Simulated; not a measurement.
What does this script print? It uses an electronic-structure code, Python API.

`deck_c3h6osi.py`:
```python
# -*- coding: utf-8 -*-
"""C3H6OSi through the session interface."""

import logging
import sys

import dft
import numpy as np

logging.basicConfig(stream=sys.stdout, format="%(levelname)s %(message)s")
logger = logging.getLogger("calc")
logger.setLevel(logging.INFO)

DECK = """
crystal:
  periodic: [false, false, false]
  atoms:
    - { symbol: C, position_ang: [-0.1532, 1.3528, 1.9845] }
    - { symbol: C, position_ang: [-0.0964, 0.4809, 1.1993] }
    - { symbol: C, position_ang: [-0.0017, -0.6519, 0.2517] }
    - { symbol: O, position_ang: [-1.1102, -1.4081, 0.3264] }
    - { symbol: Si, position_ang: [0.582, -0.1129, -1.4882] }
    - { symbol: H, position_ang: [-0.2979, 2.2197, 2.6624] }
    - { symbol: H, position_ang: [0.8462, -1.3166, 0.6394] }
    - { symbol: H, position_ang: [-1.8833, -0.7745, 0.2217] }
    - { symbol: H, position_ang: [-0.4574, 0.7775, -2.0488] }
    - { symbol: H, position_ang: [1.86, 0.6577, -1.3903] }
    - { symbol: H, position_ang: [0.7773, -1.2815, -2.3376] }
basis:
  gaussian: { orbitals: def2-SVP }
hamiltonian:
  xc: b3lyp
output:
  forces: true
"""

session = dft.Session.from_yaml(DECK)
r = session.plan(threads=1).execute().report

logger.info(f"E = {r['free_energy_ev']:.6f} eV = {r['free_energy_ev'] / 27.211386246:.7f} Ha")
print("converged:", r["converged"], " doubts:", r["published_state_doubts"] or "none")
symbols = ["C", "C", "C", "O", "Si", "H", "H", "H", "H", "H", "H"]

logger.info("forces (eV/A)")
for symbol, f in zip(symbols, r["forces_ev_ang"]):
    logger.info(f"  {symbol:2s} {f[0]:9.4f} {f[1]:9.4f} {f[2]:9.4f}")
charges = r["charge_distribution"]
dipole = np.array(charges["dipole_moment_e_ang"]) * 4.803205
logger.info("dipole (D): {:.3f} {:.3f} {:.3f}, length {:.3f}".format(*dipole, np.linalg.norm(dipole)))
logger.info("atom  Mulliken   Lowdin")
for symbol, m, l in zip(symbols, charges["mulliken_charges_e"], charges["lowdin_charges_e"]):
    logger.info(f"{symbol:4s} {m:9.3f} {l:8.3f}")
```

```console
$ python deck_c3h6osi.py
INFO E = -13124.616384 eV = -482.3207559 Ha
converged: True  doubts: none
INFO forces (eV/A)
INFO   C    -0.7212    4.5932    3.6488
INFO   C     0.9110   -3.4081   -3.1119
INFO   C     3.2418    0.8988    1.3578
INFO   O    -4.0215   -0.5477   -0.6086
INFO   Si    0.0420    0.6693    0.1972
INFO   H     0.2835   -1.0667   -0.7198
INFO   H    -0.5707    0.6542   -0.3516
INFO   H     1.0308   -1.3102    0.1325
INFO   H    -0.1967    0.1047   -0.2260
INFO   H    -0.0341   -0.0796    0.0341
INFO   H     0.0349   -0.5079   -0.3525
INFO dipole (D): -0.321 0.992 -0.090, length 1.047
INFO atom  Mulliken   Lowdin
INFO C       -0.501   -0.058
INFO C        0.312   -0.115
INFO C        0.031   -0.150
INFO O       -0.275    0.135
INFO Si       0.421    0.342
INFO H        0.036    0.043
INFO H        0.049    0.024
INFO H        0.186    0.020
INFO H       -0.094   -0.083
INFO H       -0.084   -0.078
INFO H       -0.080   -0.080
```

Caveats:
- Total energies depend on the basis set; only differences at equal settings carry meaning.
- The geometry is a force-field or estimated start, not a minimum of this method, and the basis set is short of its limit.
- The Löwdin charges here are taken after orthogonalising the functions within each atom; they differ from plain Löwdin charges, and their signs can be unphysical.
- b3lyp holds the VWN-RPA fit, as in Gaussian; the form of ORCA and Turbomole is b3lyp5.
- It ran for 3.3 s on 1 thread of AMD EPYC 9B14 (Zen 4), on a shared host, peak memory 0.26 GiB.
